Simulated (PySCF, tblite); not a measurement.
# C₃H₉O₄P: protonation, NMR shifts, electronic excitations, part 4 of 4

tblite 0.8.0 and PySCF 2.14.0. Atoms count from 0. The steps go on from the part before.

### 23 Electronic excitations (C₃H₁₀O₄P+, COP(=O)(OC)[OH+]C): TDDFT PBE0/def2-SVPD

Job settings and geometry (Å):

```
{"job": {"kind": "uv", "xc": "PBE0", "basis": "def2-SVPD", "nstates": 6, "ntriplets": 0}, "charge": 1, "multiplicity": 1}
C      2.058654    -1.013835    -0.415369
O      0.896898    -0.464938    -1.106949
P     -0.533281     0.323760    -0.297680
O     -1.192699     0.986776    -1.419180
O     -1.086906    -0.933391     0.431137
C     -2.031257    -1.849457    -0.174888
O      0.205793     1.088412     0.839233
C      0.379029     2.527992     0.861229
H      2.501371    -1.771254    -1.071914
H      1.671899    -1.476190     0.499000
H      2.762166    -0.205303    -0.183788
H     -2.696408    -2.177533     0.630900
H     -2.604166    -1.341365    -0.961800
H     -1.479370    -2.705241    -0.584096
H     -0.134958     2.989119     0.007402
H      1.455028     2.736660     0.829045
H     -0.047642     2.885749     1.805058
H      1.063668    -0.108960    -1.999403
```

Method: TDDFT PBE0/def2-SVPD, vertical, gas phase, core orbitals frozen in the response.

The program printed:

```text
coarse grid: 15432 points
cycle   1  E = -761.0510261440  dE =  1.555e+00  |g| = 1.029e+00  |ddm| = 6.838e+00
cycle   2  E = -760.6044876236  dE =  4.465e-01  |g| = 1.818e+00  |ddm| = 3.487e+00
cycle   3  E = -761.2388834646  dE = -6.344e-01  |g| = 3.072e-01  |ddm| = 2.237e+00
cycle   4  E = -761.2556054411  dE = -1.672e-02  |g| = 9.284e-02  |ddm| = 4.039e-01
cycle   5  E = -761.2571085086  dE = -1.503e-03  |g| = 2.040e-02  |ddm| = 1.082e-01
cycle   6  E = -761.2571713384  dE = -6.283e-05  |g| = 8.373e-03  |ddm| = 2.872e-02
cycle   7  E = -761.2571843244  dE = -1.299e-05  |g| = 9.426e-04  |ddm| = 9.669e-03
cycle   8  E = -761.2571845048  dE = -1.803e-07  |g| = 3.129e-04  |ddm| = 2.046e-03
final grid: 144104 points
cycle   9  E = -761.3757323886  dE = -3.613e-05  |g| = 1.323e-02  |ddm| = 1.198e-01
cycle  10  E = -761.3757085515  dE =  2.384e-05  |g| = 1.750e-02  |ddm| = 3.613e-02
cycle  11  E = -761.3757674120  dE = -5.886e-05  |g| = 1.309e-03  |ddm| = 2.044e-02
cycle  12  E = -761.3757677589  dE = -3.469e-07  |g| = 2.650e-04  |ddm| = 1.910e-03
cycle  13  E = -761.3757677656  dE = -6.697e-09  |g| = 1.889e-04  |ddm| = 4.727e-04
cycle  14  E = -761.3757677724  dE = -6.866e-09  |g| = 3.160e-05  |ddm| = 2.222e-04
cycle  15  E = -761.3757677726  dE = -1.589e-10  |g| = 1.462e-05  |ddm| = 6.495e-05
converged SCF energy = -761.3757677726

Static polarisability (au): isotropic 70.172, principal 62.251 69.859 78.407

Singlet excitations
state   eV       nm        f      main configurations
  1   7.7910    159.1   0.00158   H->L 0.68, H-1->L 0.27
  2   7.8161    158.6   0.02051   H-1->L 0.68, H->L 0.26
  3   7.9346    156.3   0.01806   H-2->L 0.94
  4   8.5666    144.7   0.03064   H-3->L 0.90
  5   8.6808    142.8   0.00555   H-1->L+1 0.71
  6   8.7518    141.7   0.00588   H-4->L 0.86
```

Run time: 58 s. Hardware: 1 thread of Arm Neoverse V1, shared host; peak memory 1.2 GiB.

Frontier orbitals and where they lie:

| orbital | eV | atoms |
| --- | --- | --- |
| HOMO−3 | -14.58 | O4 16 %, O6 16 %, C5 12 % |
| HOMO−2 | -14.15 | O3 52 %, O6 13 %, P2 10 % |
| HOMO−1 | -14.01 | O3 55 %, O4 17 %, O6 11 % |
| HOMO | -13.88 | O6 28 %, O4 24 %, C7 12 % |
| LUMO | -4.82 | O1 22 %, H17 16 %, P2 12 % |
| LUMO+1 | -3.53 | P2 20 %, O3 17 %, O6 14 % |
| LUMO+2 | -3.28 | O1 22 %, C0 14 %, P2 9 % |

With each of the 6 states as a Gaussian band of 0.4 eV half-width at 1/e, the curve within the window shown has maxima at 157 nm (ε 1,700), 145 nm (ε 1,700) L/(mol cm). Beyond the last state computed it falls off for lack of states. The curve at chosen wavelengths:

```csv
nm,ε (L/mol/cm)
137,516
138,708
140,1142
141,1347
143,1644
144,1712
145,1724
147,1629
148,1557
150,1455
151,1446
152,1467
154,1566
155,1619
157,1664
158,1640
159,1579
161,1361
162,1218
164,908
165,757
166,617
168,385
169,295
171,164
172,118
```

Ground-state properties from the same run:

| property | computed |
| --- | --- |
| polarisability (Å³) | 10.40 |
| HOMO–LUMO gap (eV) | 9.06 |
| −ε(HOMO) (eV) | 13.88 |

### 24 Spectra of the species

Job settings and geometry (Å):

```
{"job": {"kind": "pa", "geom": {"xc": "PBE0", "basis": "def2-SVP", "d3": "d3bj", "grid": 1}, "level": {"xc": "wB97X", "basis": "def2-TZVP", "d3": "d3bj", "solvents": ["toluene"]}, "spectra": true}, "charge": 0, "multiplicity": 1}
C      2.160511    -1.089785    -0.437414
O      1.143886    -0.587134    -1.285918
P     -0.091824     0.241917    -0.712053
O     -1.053886     0.685391    -1.734082
O     -0.730262    -0.676269     0.454391
C     -1.873935    -1.467770     0.176342
O      0.657579     1.362687     0.154381
C     -0.109117     2.366815     0.796586
H      2.779279    -1.767020    -1.040028
H      1.727817    -1.645911     0.409273
H      2.783312    -0.269604    -0.049297
H     -2.377697    -1.665623     1.131905
H     -2.556836    -0.938052    -0.504403
H     -1.583428    -2.426655    -0.282089
H     -0.865636     2.777918     0.110024
H      0.580896     3.165330     1.097931
H     -0.609567     1.959681     1.689560
```

The program printed:

```text
nmr COP(=O)(OC)OC +0: GIAO PBE0/pcSseg-1 NMR shielding, non-relativistic, gas phase
uv COP(=O)(OC)OC +0: TDDFT PBE0/def2-SVPD, vertical, gas phase, core orbitals frozen in the response
nmr CO[P+](O)(OC)OC +1: GIAO PBE0/pcSseg-1 NMR shielding, non-relativistic, gas phase
uv CO[P+](O)(OC)OC +1: TDDFT PBE0/def2-SVPD, vertical, gas phase, core orbitals frozen in the response
nmr COP(=O)(OC)[OH+]C +1: GIAO PBE0/pcSseg-1 NMR shielding, non-relativistic, gas phase
uv COP(=O)(OC)[OH+]C +1: TDDFT PBE0/def2-SVPD, vertical, gas phase, core orbitals frozen in the response
```

Wall time 4.3 min (1 thread of Arm Neoverse V1, shared host); peak memory 1.2 GiB.

This step only lists the spectra that were run on the species above.

### 25 Outcome

This closing draws on all 4 parts.

| quantity | value |
| --- | --- |
| strongest single infrared mode (GFN2-xTB) | 1284 cm⁻¹, 340 km/mol |
| zero-point energy (GFN2-xTB) | 80.9 kcal/mol |
| point group | C1 |
| rotational constants (main isotopes) | 1.85, 1.77, 1.29 GHz |
| proton affinity (−ΔH), O3 (wB97X-D3(BJ)/def2-TZVP) | 909.3 kJ/mol |
| proton affinity (−ΔH), O1 (wB97X-D3(BJ)/def2-TZVP) | 782.0 kJ/mol |
| ¹³C shifts against TMS (PBE0/pcSseg-1, means over atoms taken as alike) | 53.4 ppm |
| ¹H shifts against TMS (PBE0/pcSseg-1, means over atoms taken as alike) | 3.65 ppm |
| ¹⁷O shifts against H2O (PBE0/pcSseg-1, means over atoms taken as alike) | 132.1, 71.1 ppm |
| ³¹P shifts against H3PO4 (PBE0/pcSseg-1) | -7.6 ppm |
| lowest singlet (PBE0/def2-SVPD) | 7.84 eV (158 nm), f = 0.031 |

In words: All 45 modes are real, so the xTB geometry is a minimum. The strongest single mode, at 1284 cm⁻¹, moves mainly O3 and P2. GFN2-xTB is a fitted tight-binding method: band positions and strengths are rough. Its intensities can rank the bands wrongly. Over 7 steps the energy fell by 0.051 eV; of the close pairs, P2–O3 changed most, 1.457 to 1.472 Å (PBE0/def2-SVP). No frequency check was run at this level, so the end point may be a saddle. At wB97X-D3(BJ)/def2-TZVP the proton affinity (−ΔH) runs from 782.0 kJ/mol (O1) to 909.3 kJ/mol (O3). At PBE0/pcSseg-1: The widest tensor belongs to P2: span 244 ppm, with a paramagnetic part of -652 ppm. The first singlet state (HOMO→LUMO 0.90) lies at 7.84 eV and is weak.
